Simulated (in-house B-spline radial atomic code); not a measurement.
**Pa³⁷⁺: binding energies from hole states**

How much more does a second hole in Pa³⁷⁺ cost because of the first?

Method: Dirac-Hartree-Fock, average of configuration, Fermi nucleus, basis-set limit. Code: in-house B-spline radial atomic code version 1.

### Step 1. The atom as given

```
element       : protactinium (Z = 91)
charge        : +37
electrons     : 54
configuration : [Kr] 4d10 4f8
Hamiltonian   : Dirac-Coulomb
nucleus       : Fermi, rms radius 5.700 fm
```

Outer shells as boxes (Hund's rule):

[Kr] 4d10 4f8
```
[Kr] core
4d [↑↓][↑↓][↑↓][↑↓][↑↓]
4f [↑↓][↑ ][↑ ][↑ ][↑ ][↑ ][↑ ]
```

The boxes draw the filling by Hund's rule, which heavy ions in jj coupling don't follow; these runs average over all states of the configuration.

Settings of the run:

```ini
Z = 91
electrons = 54.0
configuration = [Kr] 4d10 4f8
hamiltonian = dirac
method = hf
spin_polarised = False
nucleus = fermi
rms_radius = 5.699522479557397
mass_number = 231
atomic_mass = 231.0358825
speed_of_light = 137.035999084
```

From the earlier run of the reference: total energy -26528.249160 hartree. Levels, eight at most:

```tsv
orbital	occupation	energy (eV)	<r> (bohr)
3d5/2	6	-4825.37	0.1416
4s1/2	2	-2656.81	0.3166
4p1/2	2	-2494.12	0.3139
4p3/2	4	-2252.82	0.3438
4d3/2	4	-1992.19	0.3362
4d5/2	6	-1945.53	0.3451
4f5/2	3.42857	-1625.65	0.3218
4f7/2	4.57143	-1612.94	0.3257
```

Single holes known from earlier runs (ΔSCF): 1s 114701.4 eV, 3s 6751.61 eV, 3d3/2 4979.75 eV, 3d5/2 4808.50 eV, 4p1/2 2490.74 eV, 4p3/2 2250.19 eV.

### Step 2. The 3d3/2 and 4p1/2 holes

In configurations, a minus sign after the shell means j = l − 1/2 and a plus sign j = l + 1/2; the count of electrons follows.

Settings: those of step 1 with these lines changed.

```diff
@@ -1,4 +1,4 @@
 Z = 91
-electrons = 54.0
-configuration = [Kr] 4d10 4f8
+electrons = 52.0
+configuration = 1s2 2s2 2p6 3s2 3p6 3d-3 3d+6 4s2 4p-1 4p+4 4d10 4f8
 hamiltonian = dirac
```

From the run's result record (rounded, not every field):

```text
status: converged
scf [iteration, energy, orbital gradient]:
  - [1, -26108.5557951, 6.41]
  - [2, -26239.6744964, 2.0]
  - [3, -26249.1670804, 0.705]
  - [4, -26250.4693936, 0.252]
  - [5, -26250.6521912, 0.0732]
  - [6, -26250.6678691, 0.00198]
  - [7, -26250.6678806, 1.36e-05]
  - [8, -26250.6678806, 4.2e-07]
energy [hartree]: {"total": -26250.6678806, "kinetic": 32061.2331745, "nuclear": -64592.9523342, "coulomb": 6662.10445152, "exact_exchange": -381.053172459}
breit [hartree]: {"gaunt": 39.27758, "retardation": -4.120656, "frequency_dependence": -0.9561702}
qed [hartree]: {"self_energy": 32.26758, "uehling": -7.914561, "wichmann_kroll": 0.4159536}
recoil [hartree]: 0.03679868
total_with_corrections [hartree]: -26191.6613609
orbitals [hartree, bohr; first row names the columns]:
  - ["name", "occ", "eps", "<r>"]
  - ["1s1/2", 2.0, -4228.6709, 0.013878]
  - ["2s1/2", 2.0, -841.80542, 0.057425]
  - ["2p1/2", 2.0, -812.58497, 0.046622]
  - ["2p3/2", 4.0, -679.28189, 0.056654]
  - ["3s1/2", 2.0, -256.52172, 0.1484]
  - ["3p1/2", 2.0, -243.11519, 0.13972]
  - ["3p3/2", 4.0, -212.07895, 0.15703]
  - ["3d3/2", 3.0, -191.84389, 0.13614]
  - ["3d5/2", 6.0, -185.53122, 0.14058]
  - ["4s1/2", 2.0, -102.99085, 0.31303]
  - ["4p1/2", 1.0, -97.351746, 0.30959]
  - ["4p3/2", 4.0, -88.07074, 0.33879]
  - ["4d3/2", 4.0, -78.366259, 0.32964]
  - ["4d5/2", 6.0, -76.867279, 0.33825]
  - ["4f5/2", 3.4286, -65.163631, 0.31311]
  - ["4f7/2", 4.5714, -64.827557, 0.31628]
sum_r [bohr^k]: {"-1": 709.9441, "1": 11.07696, "2": 3.484201}
energy_minus_base [hartree]: 277.58128
energy_minus_base_with_corrections [hartree]: 277.064301
```

Wall time 0.74 s (1 thread, shared host).

energy_minus_base is the energy less that of the reference run.

### Step 3. The 3d5/2 and 3d3/2 holes

Settings: those of step 2 with these lines changed.

```diff
@@ -2,3 +2,3 @@
 electrons = 52.0
-configuration = 1s2 2s2 2p6 3s2 3p6 3d-3 3d+6 4s2 4p-1 4p+4 4d10 4f8
+configuration = 1s2 2s2 2p6 3s2 3p6 3d-3 3d+5 4s2 4p6 4d10 4f8
 hamiltonian = dirac
```

From the record:

```text
status: converged
scf [iteration, energy, orbital gradient]:
  - [1, -26009.5648082, 6.66]
  - [2, -26151.5200034, 2.08]
  - [3, -26161.7746943, 0.74]
  - [4, -26163.1925517, 0.266]
  - [5, -26163.3924231, 0.0764]
  - [6, -26163.4094945, 0.00188]
  - [7, -26163.4095048, 1.25e-05]
  - [8, -26163.4095048, 5.59e-07]
energy [hartree]: {"total": -26163.4095048, "kinetic": 32009.6508238, "nuclear": -64384.0688915, "coulomb": 6587.94546727, "exact_exchange": -376.936904392}
breit [hartree]: {"gaunt": 39.22559, "retardation": -4.104953, "frequency_dependence": -0.9499843}
qed [hartree]: {"self_energy": 32.29344, "uehling": -7.923385, "wichmann_kroll": 0.416478}
recoil [hartree]: 0.03687233
total_with_corrections [hartree]: -26104.4154519
orbitals [hartree, bohr; first row names the columns]:
  - ["name", "occ", "eps", "<r>"]
  - ["1s1/2", 2.0, -4231.2453, 0.013878]
  - ["2s1/2", 2.0, -844.66952, 0.057412]
  - ["2p1/2", 2.0, -815.60921, 0.046611]
  - ["2p3/2", 4.0, -682.04262, 0.056624]
  - ["3s1/2", 2.0, -258.22769, 0.14804]
  - ["3p1/2", 2.0, -245.1562, 0.13914]
  - ["3p3/2", 4.0, -213.54367, 0.15655]
  - ["3d3/2", 3.0, -193.95238, 0.13552]
  - ["3d5/2", 5.0, -187.47939, 0.14067]
  - ["4s1/2", 2.0, -103.72889, 0.31167]
  - ["4p1/2", 2.0, -97.802162, 0.30832]
  - ["4p3/2", 4.0, -88.551206, 0.33724]
  - ["4d3/2", 4.0, -79.089385, 0.32733]
  - ["4d5/2", 6.0, -77.297949, 0.33571]
  - ["4f5/2", 3.4286, -65.73109, 0.31012]
  - ["4f7/2", 4.5714, -65.233424, 0.31377]
sum_r [bohr^k]: {"-1": 707.6488, "1": 11.1829, "2": 3.527785}
energy_minus_base [hartree]: 364.839655
energy_minus_base_with_corrections [hartree]: 364.31021
```

Run time: 0.73 s. Hardware: 1 thread, shared host.

### Step 4. The 3s and 4p1/2 holes

Settings: those of step 3 with these lines changed.

```diff
@@ -2,3 +2,3 @@
 electrons = 52.0
-configuration = 1s2 2s2 2p6 3s2 3p6 3d-3 3d+5 4s2 4p6 4d10 4f8
+configuration = 1s2 2s2 2p6 3s1 3p6 3d10 4s2 4p-1 4p+4 4d10 4f8
 hamiltonian = dirac
```

From the record:

```text
status: converged
scf [iteration, energy, orbital gradient]:
  - [1, -26043.7390226, 7.62]
  - [2, -26174.4987869, 2.13]
  - [3, -26184.0706281, 0.774]
  - [4, -26185.3781715, 0.276]
  - [5, -26185.5607972, 0.0803]
  - [6, -26185.5766133, 0.00238]
  - [7, -26185.5766261, 2.13e-05]
  - [8, -26185.5766261, 3.68e-07]
energy [hartree]: {"total": -26185.5766261, "kinetic": 31899.0309098, "nuclear": -64375.2260709, "coulomb": 6669.14685041, "exact_exchange": -378.528315474}
breit [hartree]: {"gaunt": 39.16807, "retardation": -4.11329, "frequency_dependence": -0.9623228}
qed [hartree]: {"self_energy": 31.77697, "uehling": -7.79556, "wichmann_kroll": 0.4100246}
recoil [hartree]: 0.03609427
total_with_corrections [hartree]: -26127.0566361
orbitals [hartree, bohr; first row names the columns]:
  - ["name", "occ", "eps", "<r>"]
  - ["1s1/2", 2.0, -4229.1243, 0.013877]
  - ["2s1/2", 2.0, -841.15217, 0.057463]
  - ["2p1/2", 2.0, -812.43815, 0.046628]
  - ["2p3/2", 4.0, -678.80082, 0.056648]
  - ["3s1/2", 1.0, -256.61372, 0.14885]
  - ["3p1/2", 2.0, -242.88135, 0.13975]
  - ["3p3/2", 4.0, -211.48478, 0.15719]
  - ["3d3/2", 4.0, -191.49877, 0.13553]
  - ["3d5/2", 6.0, -185.11377, 0.14074]
  - ["4s1/2", 2.0, -102.8554, 0.31301]
  - ["4p1/2", 1.0, -97.327523, 0.30967]
  - ["4p3/2", 4.0, -88.01203, 0.33896]
  - ["4d3/2", 4.0, -78.385229, 0.33025]
  - ["4d5/2", 6.0, -76.811053, 0.3385]
  - ["4f5/2", 3.4286, -65.227418, 0.31279]
  - ["4f7/2", 4.5714, -64.79413, 0.31658]
sum_r [bohr^k]: {"-1": 707.5494, "1": 11.06935, "2": 3.483425}
energy_minus_base [hartree]: 342.672534
energy_minus_base_with_corrections [hartree]: 341.669026
```

Wall time 0.73 s (1 thread, shared host).

### Step 5. The 3s and 4p3/2 holes

Settings: those of step 4 with these lines changed.

```diff
@@ -2,3 +2,3 @@
 electrons = 52.0
-configuration = 1s2 2s2 2p6 3s1 3p6 3d10 4s2 4p-1 4p+4 4d10 4f8
+configuration = 1s2 2s2 2p6 3s1 3p6 3d10 4s2 4p-2 4p+3 4d10 4f8
 hamiltonian = dirac
```

From the record:

```text
status: converged
scf [iteration, energy, orbital gradient]:
  - [1, -26052.9312831, 7.61]
  - [2, -26183.4871318, 2.13]
  - [3, -26193.1106277, 0.772]
  - [4, -26194.4218934, 0.275]
  - [5, -26194.6043115, 0.0805]
  - [6, -26194.6202415, 0.00235]
  - [7, -26194.6202538, 2.89e-05]
  - [8, -26194.6202538, 4.02e-07]
energy [hartree]: {"total": -26194.6202538, "kinetic": 31933.3356317, "nuclear": -64426.9886326, "coulomb": 6678.10384496, "exact_exchange": -379.07109794}
breit [hartree]: {"gaunt": 39.25158, "retardation": -4.113353, "frequency_dependence": -0.9453444}
qed [hartree]: {"self_energy": 31.77747, "uehling": -7.801233, "wichmann_kroll": 0.4103688}
recoil [hartree]: 0.03598605
total_with_corrections [hartree]: -26136.0047829
orbitals [hartree, bohr; first row names the columns]:
  - ["name", "occ", "eps", "<r>"]
  - ["1s1/2", 2.0, -4228.6891, 0.013877]
  - ["2s1/2", 2.0, -840.89343, 0.057466]
  - ["2p1/2", 2.0, -812.26381, 0.046622]
  - ["2p3/2", 4.0, -678.507, 0.056656]
  - ["3s1/2", 1.0, -256.40847, 0.1489]
  - ["3p1/2", 2.0, -242.80339, 0.13961]
  - ["3p3/2", 4.0, -211.23763, 0.1574]
  - ["3d3/2", 4.0, -191.32806, 0.13556]
  - ["3d5/2", 6.0, -184.89857, 0.14077]
  - ["4s1/2", 2.0, -102.76734, 0.31302]
  - ["4p1/2", 2.0, -97.081128, 0.31]
  - ["4p3/2", 3.0, -87.967002, 0.33895]
  - ["4d3/2", 4.0, -78.492929, 0.33023]
  - ["4d5/2", 6.0, -76.599761, 0.33883]
  - ["4f5/2", 3.4286, -65.18556, 0.31318]
  - ["4f7/2", 4.5714, -64.64849, 0.31695]
sum_r [bohr^k]: {"-1": 708.1183, "1": 11.04665, "2": 3.466982}
energy_minus_base [hartree]: 333.628906
energy_minus_base_with_corrections [hartree]: 332.720879
```

It took 0.73 s on 1 thread, shared host.

### Step 6. The 1s and 1s holes

Settings: those of step 5 with these lines changed.

```diff
@@ -2,3 +2,3 @@
 electrons = 52.0
-configuration = 1s2 2s2 2p6 3s1 3p6 3d10 4s2 4p-2 4p+3 4d10 4f8
+configuration = 2s2 2p6 3s2 3p6 3d10 4s2 4p6 4d10 4f8
 hamiltonian = dirac
```

From the record:

```text
status: converged
scf [iteration, energy, orbital gradient]:
  - [1, -17852.4996937, 6.29]
  - [2, -18018.7855461, 1.76]
  - [3, -18032.2881358, 0.633]
  - [4, -18034.097781, 0.228]
  - [5, -18034.3426406, 0.0682]
  - [6, -18034.3651635, 0.00127]
  - [7, -18034.3651687, 4.34e-05]
  - [8, -18034.3651687, 8.92e-07]
energy [hartree]: {"total": -18034.3651687, "kinetic": 21044.8777187, "nuclear": -44950.0639916, "coulomb": 6192.05755859, "exact_exchange": -321.236454432}
breit [hartree]: {"gaunt": 13.38581, "retardation": -1.336181, "frequency_dependence": -0.06483028}
qed [hartree]: {"self_energy": 8.039278, "uehling": -1.624755, "wichmann_kroll": 0.08532247}
recoil [hartree]: 0.029771
total_with_corrections [hartree]: -18015.8507532
orbitals [hartree, bohr; first row names the columns]:
  - ["name", "occ", "eps", "<r>"]
  - ["2s1/2", 2.0, -868.19165, 0.05648]
  - ["2p1/2", 2.0, -849.2382, 0.04538]
  - ["2p3/2", 4.0, -704.9213, 0.05547]
  - ["3s1/2", 2.0, -263.135, 0.14587]
  - ["3p1/2", 2.0, -251.98134, 0.13615]
  - ["3p3/2", 4.0, -218.04342, 0.15388]
  - ["3d3/2", 4.0, -197.22347, 0.13241]
  - ["3d5/2", 6.0, -190.20138, 0.13776]
  - ["4s1/2", 2.0, -104.90298, 0.3084]
  - ["4p1/2", 2.0, -99.378178, 0.30371]
  - ["4p3/2", 4.0, -89.623672, 0.33335]
  - ["4d3/2", 4.0, -79.817872, 0.3246]
  - ["4d5/2", 6.0, -77.884307, 0.33347]
  - ["4f5/2", 3.4286, -65.663554, 0.30946]
  - ["4f7/2", 4.5714, -65.127153, 0.31342]
sum_r [bohr^k]: {"-1": 493.984, "1": 11.31205, "2": 3.508067}
energy_minus_base [hartree]: 8493.88399
energy_minus_base_with_corrections [hartree]: 8452.87491
```

Wall time 0.67 s (1 thread, shared host).

### Step 7. Results

| two holes | ΔSCF (eV) | less the two single holes (eV) |
| --- | --- | --- |
| 3d3/2 and 4p1/2 | 7553.37 | 82.89 |
| 3d5/2 and 3d3/2 | 9927.79 | 139.55 |
| 3s and 4p1/2 | 9324.59 | 82.25 |
| 3s and 4p3/2 | 9078.51 | 76.71 |
| 1s and 1s | 231130.4 | 1727.59 |

What this shows: Two holes cost more than the sum of each, because the second electron leaves a more charged ion. The excess runs from 76.7 eV (3s and 4p3/2) to 1727.6 eV (1s and 1s); it tends to be largest where both holes are compact. Values are for the free ion, measured from the vacuum level.
